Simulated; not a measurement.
# Alloy of Cu2O and Ag2O (12 of 32 Cu sites exchanged), 48 atoms

Aim: relax the alloy cell and compare the gap by PBEsol and HSE06.

All numbers are computed with an electronic-structure code (PAW, plane waves).

## Step 1: The starting cell

48 atoms (20 Cu, 12 Ag, 16 O); a = 8.813 Å, b = 8.813 Å, c = 8.813 Å, α = 90.00°, β = 90.00°, γ = 90.00°. All atoms were shaken off their sites by about 0.02 Å along each axis.

The runs, in order: (2) PBEsol cell relaxation at the single k point (¼, ¼, ¼), on 8 threads of AMD EPYC 7R43; (3) HSE06 single point at the single k point (¼, ¼, ¼), on 8 threads of AMD EPYC 7R43.

## Step 2: PBEsol relaxation of the cell and the positions

Input file in.yaml:

```yaml
crystal:
  lattice:
    - [8.813399, 0.000000, 0.000000]
    - [0.000000, 8.813399, 0.000000]
    - [0.000000, 0.000000, 8.813399]
  atoms:
    - { symbol: Cu, position: [0.125550, 0.124209, 0.126924] }
    - { symbol: Cu, position: [0.122956, 0.124135, 0.630864] }
    - { symbol: Cu, position: [0.126353, 0.627094, 0.124254] }
    - { symbol: Cu, position: [0.121750, 0.625626, 0.623610] }
    - { symbol: Cu, position: [0.627475, 0.121497, 0.123687] }
    - { symbol: Cu, position: [0.623596, 0.624745, 0.124112] }
    - { symbol: Cu, position: [0.625663, 0.624774, 0.624147] }
    - { symbol: Cu, position: [0.374994, 0.376929, 0.624640] }
    - { symbol: Cu, position: [0.370264, 0.877806, 0.627045] }
    - { symbol: Cu, position: [0.375915, 0.118973, 0.877115] }
    - { symbol: Cu, position: [0.875702, 0.125094, 0.374824] }
    - { symbol: Cu, position: [0.874025, 0.125008, 0.872470] }
    - { symbol: Cu, position: [0.877709, 0.621873, 0.372514] }
    - { symbol: Cu, position: [0.872817, 0.624028, 0.870895] }
    - { symbol: Cu, position: [0.127612, 0.374044, 0.373732] }
    - { symbol: Cu, position: [0.122761, 0.873973, 0.377039] }
    - { symbol: Cu, position: [0.626071, 0.375552, 0.372950] }
    - { symbol: Cu, position: [0.625406, 0.378737, 0.872454] }
    - { symbol: Cu, position: [0.626193, 0.873225, 0.373929] }
    - { symbol: Cu, position: [0.623331, 0.876202, 0.876800] }
    - { symbol: Ag, position: [0.626872, 0.122666, 0.622734] }
    - { symbol: Ag, position: [0.370310, 0.373345, 0.126964] }
    - { symbol: Ag, position: [0.375532, 0.873712, 0.126119] }
    - { symbol: Ag, position: [0.876112, 0.377283, 0.120763] }
    - { symbol: Ag, position: [0.869076, 0.373306, 0.622180] }
    - { symbol: Ag, position: [0.872102, 0.871418, 0.124627] }
    - { symbol: Ag, position: [0.876074, 0.872096, 0.621538] }
    - { symbol: Ag, position: [0.374333, 0.123811, 0.373964] }
    - { symbol: Ag, position: [0.374094, 0.620692, 0.377834] }
    - { symbol: Ag, position: [0.370661, 0.621295, 0.872227] }
    - { symbol: Ag, position: [0.123664, 0.374714, 0.877494] }
    - { symbol: Ag, position: [0.124888, 0.872391, 0.873584] }
    - { symbol: O, position: [0.006446, 0.999866, 0.994706] }
    - { symbol: O, position: [0.999888, 0.001011, 0.502125] }
    - { symbol: O, position: [0.000495, 0.497726, 0.999139] }
    - { symbol: O, position: [0.000835, 0.497884, 0.503717] }
    - { symbol: O, position: [0.501626, 0.997951, 0.000801] }
    - { symbol: O, position: [0.501984, 0.007095, 0.496416] }
    - { symbol: O, position: [0.500055, 0.498728, 0.999757] }
    - { symbol: O, position: [0.500271, 0.499930, 0.500198] }
    - { symbol: O, position: [0.253008, 0.249532, 0.249753] }
    - { symbol: O, position: [0.251074, 0.250736, 0.747150] }
    - { symbol: O, position: [0.248079, 0.747485, 0.252262] }
    - { symbol: O, position: [0.247619, 0.749680, 0.752591] }
    - { symbol: O, position: [0.749527, 0.250650, 0.251731] }
    - { symbol: O, position: [0.752530, 0.249069, 0.752857] }
    - { symbol: O, position: [0.751135, 0.753432, 0.250548] }
    - { symbol: O, position: [0.748616, 0.747766, 0.748956] }
  symmetry: { detect: false }
kpoints:
  mp_grid: { grid: [1, 1, 1], shift: [0.25, 0.25, 0.25] }
hamiltonian:
  xc: pbesol
scf:
  occupations: { method: fermi_dirac, width: 0.01 }
relax:
  f_tol: 0.03
  max_steps: 80
  escape_saddle: false
  adjacent_minimum: "off"
  cell: { fix: [shape] }
output:
  forces: true
  eigenvalues: true
  populations: true
```

Run with:

```console
dft run in.yaml --threads 8 --pin off --max-ram 15200MiB --runs-dir r --events-out ev --progress --plain
```

Log:

```text
Pseudopotentials: kind: paw
Functional definition: PBEsol
  exchange = pbesol_x
  correlation = pbesol_c
Crystal: 48 atoms, lattice volume = 684.590 Å³
Basis set: ecut = 420 eV, 13301 PW (Γ), exchange–correlation on 120×120×120 points (8 copies of the dense FFT grid, shifted against one another)
Bands: 423, of which v1, the nominal top of the filled ones, is band 352 counted from 1 (351 counted from 0)
Symmetry: 1 space group operations
k-points: 1
Non-local potential: Cu, projectors of the file, l = 0: 3, l = 1: 2, l = 2: 3, l = 3: 1
Non-local potential: Ag, projectors of the file, l = 0: 3, l = 1: 2, l = 2: 2, l = 3: 1
Non-local potential: O, projectors of the file, l = 0: 2, l = 1: 2, l = 2: 1
PAW form: soft (Blöchl's): semilocal exchange-correlation on the pseudo side does not see the compensation charge
PAW frozen core: Cu, regenerated for the run's functional, and the local potential with it (the file was generated under x = pbe(κ = 0.804, μ = 0.2195149727645171), c = pbe(β = 0.06672455060314922))
PAW frozen core: Ag, regenerated for the run's functional, and the local potential with it (the file was generated under x = pbe(κ = 0.804, μ = 0.2195149727645171), c = pbe(β = 0.06672455060314922))
PAW frozen core: O, regenerated for the run's functional, and the local potential with it (the file was generated under x = pbe(κ = 0.804, μ = 0.2195149727645171), c = pbe(β = 0.06672455060314922))
PAW one-centre angular grid: Cu, 590 points (default); XC on 64 Gauss nodes
PAW one-centre angular grid: Ag, 590 points (default); XC on 64 Gauss nodes
PAW one-centre angular grid: O, 110 points (default); XC on 64 Gauss nodes
Initial density: superposition of atomic densities (neutral atoms: chi_scale 0, normalization atom), corrected by the library's trained network
Initial wavefunctions: pseudopotential atomic-orbital guess
Functional: x = pbesol(κ = 0.804, μ = 0.12345679012345678), c = pbesol(β = 0.046)
SCF iter   1: F=—  HF=-230981.377700 eV  |F-HF|=—  |Δ(HF+E_count)|=         —  Δρ=1.97e-2  dr2=2.04e0  ethr=1.77e-3  ⟨swp⟩=6.0  Hψ=1386  notcnv=0
preconditioner: auto → Resta (q_TF=auto, 2.741 Å⁻¹)  ε∞=10.1  [insulator: Δε(μ)=0.897 eV  Ē_g=9.951 eV  σ=0.010 eV  W_gap=1.00  n_scr=250 (ndim 8)  ℏωp=30.0 eV  f_vac=0.023  D(μ)=0.00/eV (n_scr^D=0)  ε∞_Penn≈10.1]
SCF iter   2: F=—  HF=-230981.043619 eV  |F-HF|=—  |Δ(HF+E_count)|=   3.34e-1  Δρ=1.08e-2  dr2=4.56e-1  ethr=2.89e-4  ⟨swp⟩=3.0  Hψ=700  notcnv=0  defer=64
SCF iter   3: F=—  HF=-230980.932941 eV  |F-HF|=—  |Δ(HF+E_count)|=   1.11e-1  Δρ=5.74e-3  dr2=1.62e-1  ethr=6.47e-5  ⟨swp⟩=3.0  Hψ=721  notcnv=0  defer=64
SCF iter   4: F=—  HF=-230980.909713 eV  |F-HF|=—  |Δ(HF+E_count)|=   2.32e-2  Δρ=2.26e-3  dr2=3.28e-2  ethr=2.31e-5  ⟨swp⟩=2.0  Hψ=469  notcnv=0  defer=64
SCF iter   5: F=—  HF=-230980.905298 eV  |F-HF|=—  |Δ(HF+E_count)|=   4.41e-3  Δρ=1.13e-3  dr2=6.33e-3  ethr=4.66e-6  ⟨swp⟩=2.0  Hψ=486  notcnv=0  defer=64
SCF iter   6: F=—  HF=-230980.904798 eV  |F-HF|=—  |Δ(HF+E_count)|=   5.00e-4  Δρ=8.21e-4  dr2=2.97e-3  ethr=8.99e-7  ⟨swp⟩=2.0  Hψ=835  notcnv=0  defer=64
SCF iter   7: F=—  HF=-230980.904657 eV  |F-HF|=—  |Δ(HF+E_count)|=   1.40e-4  Δρ=4.37e-4  dr2=8.63e-4  ethr=4.21e-7  ⟨swp⟩=2.0  Hψ=458  notcnv=0  defer=64
SCF iter   8: F=—  HF=-230980.904596 eV  |F-HF|=—  |Δ(HF+E_count)|=   6.13e-5  Δρ=2.07e-4  dr2=2.16e-4  ethr=1.23e-7  ⟨swp⟩=2.0  Hψ=700  notcnv=0  defer=64
SCF iter   9: F=—  HF=-230980.904732 eV  |F-HF|=—  |Δ(HF+E_count)|=   1.36e-4  Δρ=4.53e-5  dr2=1.33e-5  ethr=3.07e-8  ⟨swp⟩=2.0  Hψ=711  notcnv=0  defer=64
SCF iter  10: F=—  HF=-230980.904901 eV  |F-HF|=—  |Δ(HF+E_count)|=   1.69e-4  Δρ=5.34e-5  dr2=1.47e-5  ethr=1.89e-9  ⟨swp⟩=2.0  Hψ=710  notcnv=0  defer=64
SCF iter  11: F=—  HF=-230980.904907 eV  |F-HF|=—  |Δ(HF+E_count)|=   5.22e-6  Δρ=8.06e-5  dr2=2.99e-5  ethr=1.89e-9  ⟨swp⟩=2.0  Hψ=711  notcnv=0  defer=64
SCF iter  12: F=—  HF=-230980.904902 eV  |F-HF|=—  |Δ(HF+E_count)|=   4.30e-6  Δρ=9.08e-6  dr2=4.70e-7  ethr=1.89e-9  ⟨swp⟩=2.0  Hψ=709  notcnv=0  defer=64
SCF iter  13: F=—  HF=-230980.904902 eV  |F-HF|=—  |Δ(HF+E_count)|=   8.26e-8  Δρ=7.58e-6  dr2=2.92e-7  ethr=6.68e-11  ⟨swp⟩=2.0  Hψ=703  notcnv=0  defer=64
SCF iter  14: F=—  HF=-230980.904903 eV  |F-HF|=—  |Δ(HF+E_count)|=   1.39e-7  Δρ=1.43e-5  dr2=9.33e-7  ethr=4.14e-11  ⟨swp⟩=2.0  Hψ=711  notcnv=0  defer=64  recentre
SCF iter  15: F=—  HF=-230980.904902 eV  |F-HF|=—  |Δ(HF+E_count)|=   1.36e-7  Δρ=5.30e-6  dr2=1.40e-7  ethr=4.14e-11  ⟨swp⟩=2.0  Hψ=705  notcnv=0  defer=64
SCF iter  16: F=-230980.904902 eV  HF=-230980.904902 eV  |F-HF|=8.29e-9  |Δ(HF+E_count)|=   1.71e-8  Δρ=1.48e-6  dr2=1.69e-8  ethr=1.42e-11  ⟨swp⟩=8.0  Hψ=1777  notcnv=0
SCF 1 converged in 16 iterations: F = -230980.904902 eV  dr2 = 1.69e-8
relax step   1: F+E_penalty+E_count = -230980.90490240 eV  Δ(F+E_penalty+E_count) = +0.000e0 eV  max|allowed force component| = 5.026e0 eV/Å  Δτ_max = 0.0000 Å  P = +2.462 GPa  Ω = 684.590 Å³  fix = [alpha, beta, gamma, b/a, c/a]  reactions: b/a -0.154, c/a +0.099 GPa; alpha +5.735, beta +3.978, gamma -1.218 GPa/rad  (16 SCF iters, dr2 threshold 1.00e-7 eV, accepted)
[... from here on, the SCF cycles and remarks between the steps are left out ...]
relax step   2: F+E_penalty+E_count = -230985.31238002 eV  Δ(F+E_penalty+E_count) = -4.407e0 eV  max|allowed force component| = 2.797e0 eV/Å  Δτ_max = 0.1268 Å  P = -0.819 GPa  Ω = 691.441 Å³  energy of the carried Pulay correction = -1.570e-2 eV  fix = [alpha, beta, gamma, b/a, c/a]  reactions: b/a -0.088, c/a +0.029 GPa; alpha +3.632, beta +2.581, gamma -0.758 GPa/rad  (12 SCF iters, dr2 thresho [...]
relax step   3: F+E_penalty+E_count = -230987.85840449 eV  Δ(F+E_penalty+E_count) = -2.546e0 eV  max|allowed force component| = 2.610e-1 eV/Å  Δτ_max = 0.2000 Å  P = -0.045 GPa  Ω = 686.154 Å³  energy of the carried Pulay correction = -3.597e-3 eV  fix = [alpha, beta, gamma, b/a, c/a]  reactions: b/a -0.063, c/a +0.010 GPa; alpha +0.898, beta +0.725, gamma +0.064 GPa/rad  (14 SCF iters, dr2 thresh [...]
relax step   4: F+E_penalty+E_count = -230987.90828122 eV  Δ(F+E_penalty+E_count) = -4.988e-2 eV  max|allowed force component| = 1.883e-2 eV/Å  Δτ_max = 0.0821 Å  P = -0.127 GPa  Ω = 688.043 Å³  energy of the carried Pulay correction = -7.931e-3 eV  fix = [alpha, beta, gamma, b/a, c/a]  reactions: b/a -0.059, c/a +0.000 GPa; alpha +0.678, beta +0.598, gamma +0.167 GPa/rad  (11 SCF iters, dr2 thres [...]
relax step   5: F+E_penalty+E_count = -230987.91387836 eV  Δ(F+E_penalty+E_count) = -5.597e-3 eV  max|allowed force component| = 7.444e-3 eV/Å  Δτ_max = 0.0358 Å  P = +0.018 GPa  Ω = 687.159 Å³  energy of the carried Pulay correction = -5.905e-3 eV  fix = [alpha, beta, gamma, b/a, c/a]  reactions: b/a -0.047, c/a -0.009 GPa; alpha +0.657, beta +0.585, gamma +0.157 GPa/rad  (13 SCF iters, dr2 thres [...]
relax step   6: F+E_penalty+E_count = -230987.91659395 eV  Δ(F+E_penalty+E_count) = -2.716e-3 eV  max|allowed force component| = 2.570e-2 eV/Å  Δτ_max = 0.0546 Å  P = +0.003 GPa  Ω = 686.980 Å³  energy of the carried Pulay correction = -5.494e-3 eV  fix = [alpha, beta, gamma, b/a, c/a]  reactions: b/a -0.026, c/a -0.027 GPa; alpha +0.651, beta +0.582, gamma +0.135 GPa/rad  (18 SCF iters, accepted) [...]
relax step   7: F+E_penalty+E_count = -230987.92001018 eV  Δ(F+E_penalty+E_count) = -3.416e-3 eV  max|allowed force component| = 3.699e-2 eV/Å  Δτ_max = 0.0653 Å  P = +0.023 GPa  Ω = 686.329 Å³  energy of the carried Pulay correction = -4.000e-3 eV  fix = [alpha, beta, gamma, b/a, c/a]  reactions: b/a -0.005, c/a -0.050 GPa; alpha +0.645, beta +0.581, gamma +0.130 GPa/rad  (18 SCF iters, accepted) [...]
relax step   8: F+E_penalty+E_count = -230987.92468032 eV  Δ(F+E_penalty+E_count) = -4.670e-3 eV  max|allowed force component| = 6.207e-2 eV/Å  Δτ_max = 0.1175 Å  P = +0.036 GPa  Ω = 684.712 Å³  energy of the carried Pulay correction = -2.809e-4 eV  fix = [alpha, beta, gamma, b/a, c/a]  reactions: b/a +0.025, c/a -0.087 GPa; alpha +0.620, beta +0.563, gamma +0.137 GPa/rad  (15 SCF iters, dr2 thres [...]
relax step   9: F+E_penalty+E_count = -230987.92784763 eV  Δ(F+E_penalty+E_count) = -3.167e-3 eV  max|allowed force component| = 2.238e-2 eV/Å  Δτ_max = 0.0363 Å  P = +0.071 GPa  Ω = 685.026 Å³  energy of the carried Pulay correction = -1.004e-3 eV  fix = [alpha, beta, gamma, b/a, c/a]  reactions: b/a +0.006, c/a -0.071 GPa; alpha +0.642, beta +0.609, gamma +0.169 GPa/rad  (11 SCF iters, dr2 thres [...]
relax step  10: F+E_penalty+E_count = -230987.92874821 eV  Δ(F+E_penalty+E_count) = -9.006e-4 eV  max|allowed force component| = 1.720e-2 eV/Å  Δτ_max = 0.0324 Å  P = -0.020 GPa  Ω = 685.261 Å³  energy of the carried Pulay correction = -1.546e-3 eV  fix = [alpha, beta, gamma, b/a, c/a]  reactions: b/a +0.006, c/a -0.075 GPa; alpha +0.642, beta +0.610, gamma +0.175 GPa/rad  (12 SCF iters, dr2 thres [...]
relax step  11: F+E_penalty+E_count = -230987.92874740 eV  Δ(F+E_penalty+E_count) = +8.092e-7 eV  max|allowed force component| = 1.720e-2 eV/Å  Δτ_max = 0.0000 Å  P = -0.034 GPa  Ω = 685.261 Å³  fix = [alpha, beta, gamma, b/a, c/a]  reactions: b/a +0.007, c/a -0.075 GPa; alpha +0.647, beta +0.614, gamma +0.175 GPa/rad  stress off target by 3.43e-2 GPa on what of the cell is left free  SCF on the b [...]
SCF converged after 7 iterations
Free energy (F): -230987.928747 eV
Harris-Foulkes:  -230987.928747 eV  (|F-HF|=1.16e-10)
Internal energy: -230987.928747 eV  (E = F + TS)
E sigma→0 (E₀):  -230987.928747 eV
Fermi energy:    11.535755 eV
--- Per-component energies (eV) ---
  E_band       = -12984.685899
  E_kinetic    = 15082.439852
  E_local      = -134526.203120  (includes V_loc(G=0)·N_el)
  E_nonlocal   = 9699.816677
  E_hartree    = 58945.529448
  E_xc         = -5095.581916
  E_vxc        = -6543.694626  (∫ρ·V_xc dr)
  E_paw        = -81036.004025  (= ΣΔE_a)
  E_vpaw       = -14588.152009  (= ΣTr[D̂ρ^β])
  E_aug_tail   = 0.046257  (compensation charges beyond the density's cutoff)
  E_ewald      = -94066.533440
  E_core_change = 8.561519  (= ΣΔE_core)
  E_smearing   = -0.000000  (= −TS)
  E_closure    = -0.000000  (closes the sum)
  Σ components = -230987.928747   (vs F -230987.928747, Δ=0.00e0)
--- Forces (eV/Å), atoms counted from 1 ---
  atom   1  Cu     0.00233820     0.00479731    -0.00090097
  atom   2  Cu     0.00089610    -0.00159098     0.00471403
  atom   3  Cu    -0.00161195    -0.00100586    -0.00377993
  atom   4  Cu     0.00666965    -0.00991727    -0.00287558
  atom   5  Cu    -0.00164459    -0.00003404    -0.00093131
  atom   6  Cu     0.00455582    -0.00687947     0.00185103
  atom   7  Cu    -0.00988332    -0.00016637     0.00243509
  atom   8  Cu     0.00389866    -0.00076683     0.00174995
  atom   9  Cu     0.00259462    -0.00222157    -0.00414938
  atom  10  Cu    -0.00017215    -0.00451060    -0.00093376
  atom  11  Cu    -0.00584818    -0.00151037     0.00093996
  atom  12  Cu     0.00645824    -0.00004015     0.00530113
  atom  13  Cu    -0.00597725    -0.00872738    -0.01360802
  atom  14  Cu     0.00247998    -0.00086844     0.00507337
  atom  15  Cu     0.00040068     0.01399830     0.00137077
  atom  16  Cu     0.00123911    -0.00001212    -0.00581315
  atom  17  Cu    -0.00094945    -0.00750065     0.00211574
  atom  18  Cu     0.00279055     0.00094800    -0.00177804
  atom  19  Cu    -0.00481121    -0.00744607     0.00052720
  atom  20  Cu    -0.00111648    -0.00013300    -0.00235756
  atom  21  Ag     0.01694938     0.00361140     0.00454352
  atom  22  Ag    -0.00413680    -0.00067725     0.00204940
  atom  23  Ag     0.00712410     0.00445609    -0.00140688
  atom  24  Ag    -0.00017231     0.00949197     0.00136270
  atom  25  Ag    -0.00185102    -0.01242110     0.00658920
  atom  26  Ag    -0.00290602    -0.00933804     0.00347721
  atom  27  Ag    -0.00158949     0.00988568     0.00033413
  atom  28  Ag    -0.00257372     0.00220194    -0.00765879
  atom  29  Ag    -0.00050778     0.00519180     0.00641542
  atom  30  Ag    -0.00041173     0.00162219    -0.00636195
  atom  31  Ag    -0.00138582     0.00042688    -0.00039698
  atom  32  Ag    -0.00328660     0.00449442     0.00310564
  atom  33  O      0.01589954    -0.00705655     0.00445347
  atom  34  O     -0.00101246     0.00536933     0.00079137
  atom  35  O     -0.00296885    -0.00144472     0.00705872
  atom  36  O     -0.00274142     0.01396153     0.01157443
  atom  37  O     -0.01101123    -0.00216176     0.00681022
  atom  38  O     -0.00528706     0.00451392     0.00037192
  atom  39  O      0.00291741     0.00180427     0.00139873
  atom  40  O     -0.00209671     0.01717762     0.00134374
  atom  41  O      0.00079025    -0.01680949    -0.00855004
  atom  42  O     -0.00286920     0.00885000    -0.00076923
  atom  43  O     -0.01013092     0.00397828     0.00494418
  atom  44  O      0.01275819    -0.01232495    -0.00583946
  atom  45  O     -0.00372382     0.00249228    -0.00190923
  atom  46  O     -0.01209183    -0.00342614    -0.01588193
  atom  47  O      0.01719873    -0.00103744    -0.01140016
  atom  48  O     -0.00318957     0.00075496     0.00460002
  max |Σ_I F_I| component: 4.09e-7 eV/Å
--- Stress (GPa, compression-positive) ---
        0.034195      -0.175010      -0.613579
       -0.175010      -0.027463      -0.646774
       -0.613579      -0.646774      -0.109534
  P = ⅓ Tr σ = -0.0343 GPa (-0.343 kbar)
--- Band table (eV) ---
  k-point 0: bands = [... 340 lower levels ..., "10.5770", "10.6231", "10.6494", "10.6628", "10.6902", "10.7467", "10.7740", "10.8035", "10.8140", "10.8412", "10.8748", "11.0918", "11.9797", "12.6778", "12.8043", "12.8986", "12.9900", "13.0798", "13.2005", "13.3651", "13.5060", "13.5940", "13.6598", "13.6842", ... 59 higher levels ...]
--- Relaxed structure (10 steps of the walk, 10 accepted, 1 SCFs on fresh bases) ---
  F+E_penalty+E_count = -230987.92874740 eV   max|allowed force component| = 1.720e-2 eV/Å   (the final SCF, on the basis selected at the relaxed cell)
  cell:  # Å, volume = 685.2615 Å³
    - [8.816281236838131, 3.292408418782229e-112, -4.512255999173058e-111]
    - [3.292408418782229e-112, 8.816281236838131, -1.2221449623064105e-110]
    - [-4.512255999173058e-111, -1.2221449623064105e-110, 8.816281236838131]
  atoms:
    - { symbol: Cu, position: [0.11713811045067214, 0.1616122518006653, 0.14815202433836194] }
    - { symbol: Cu, position: [0.14232379417813296, 0.12445660308311043, 0.6221289145919182] }
[... 46 atoms left out; the next input holds them all, rounded ...]
--- Löwdin populations: 48 sites ---
  site symbol       q [e]
     0     Cu     18.4116
     1     Cu     18.4216
     2     Cu     18.4117
     3     Cu     18.4135
     4     Cu     18.4236
     5     Cu     18.4137
     6     Cu     18.4296
     7     Cu     18.4290
     8     Cu     18.4252
     9     Cu     18.4313
    10     Cu     18.4282
    11     Cu     18.4151
    12     Cu     18.4300
    13     Cu     18.4316
    14     Cu     18.4230
    15     Cu     18.4364
    16     Cu     18.4279
    17     Cu     18.4301
    18     Cu     18.4220
    19     Cu     18.4305
    20     Ag     18.4841
    21     Ag     18.4935
    22     Ag     18.5001
    23     Ag     18.5141
    24     Ag     18.4975
    25     Ag     18.4974
    26     Ag     18.4966
    27     Ag     18.4945
    28     Ag     18.5039
    29     Ag     18.4900
    30     Ag     18.4978
    31     Ag     18.4899
    32      O      6.9097
    33      O      6.9142
    34      O      6.9129
    35      O      6.9113
    36      O      6.9124
    37      O      6.9095
    38      O      6.9055
    39      O      6.9160
    40      O      6.9058
    41      O      6.9132
    42      O      6.9096
    43      O      6.9066
    44      O      6.9170
    45      O      6.9083
    46      O      6.9140
    47      O      6.9138
  spilling = 0.004226 (of n_electrons = 704.000000)
```

Run time: 3.1 min. Hardware: 8 threads of AMD EPYC 7R43, shared host; peak memory 2 GiB.

The walk (solves on a freshly chosen basis count as rows, and their energies jump a little):

| accepted step | energy change (eV) | largest force component (eV/Å) | SCF cycles | pressure (GPa) |
| --- | --- | --- | --- | --- |
| 1 | 0.000 | 5.026 | 16 | 2.46 |
| 2 | -4.407 | 2.797 | 12 | -0.82 |
| 3 | -6.954 | 0.261 | 14 | -0.04 |
| 4 | -7.003 | 0.019 | 11 | -0.13 |
| 5 | -7.009 | 0.007 | 13 | 0.02 |
| 6 | -7.012 | 0.026 | 18 | 0.00 |
| 7 | -7.015 | 0.037 | 18 | 0.02 |
| 8 | -7.020 | 0.062 | 15 | 0.04 |
| 9 | -7.023 | 0.022 | 11 | 0.07 |
| 10 | -7.024 | 0.017 | 12 | -0.02 |
| 11 | -7.024 | 0.017 | 7 | -0.03 |

Largest shifts, less the median shift:

| atom | shift (Å) | dx | dy | dz |
| --- | --- | --- | --- | --- |
| O33 | 0.427 | 0.096 | 0.308 | 0.280 |
| O38 | 0.421 | 0.018 | -0.419 | 0.037 |
| O36 | 0.420 | -0.086 | 0.340 | -0.232 |
| Cu1 | 0.391 | -0.058 | 0.336 | 0.192 |
| Cu12 | 0.384 | 0.228 | 0.171 | 0.258 |
| O41 | 0.379 | -0.192 | 0.226 | 0.237 |
| Cu8 | 0.359 | 0.216 | -0.280 | 0.063 |
| Cu15 | 0.349 | -0.162 | 0.307 | -0.037 |

|  | before | after | change |
| --- | --- | --- | --- |
| a (Å) | 8.813 | 8.816 | +0.03 % |
| b (Å) | 8.813 | 8.816 | +0.03 % |
| c (Å) | 8.813 | 8.816 | +0.03 % |
| volume (Å³/atom) | 14.262 | 14.276 | +0.10 % |

Bonds in the relaxed cell, counted within a distance cut:

| pair | count | mean (Å) | spread (Å) | least | most |
| --- | --- | --- | --- | --- | --- |
| Ag–O | 24 | 2.096 | 0.032 | 2.047 | 2.169 |
| Cu–O | 40 | 1.813 | 0.013 | 1.789 | 1.834 |

Top filled level 11.092 eV, lowest empty level 11.980 eV: 0.89 eV apart at the single k point (¼, ¼, ¼).

(Part 1 of 2 ends here.)
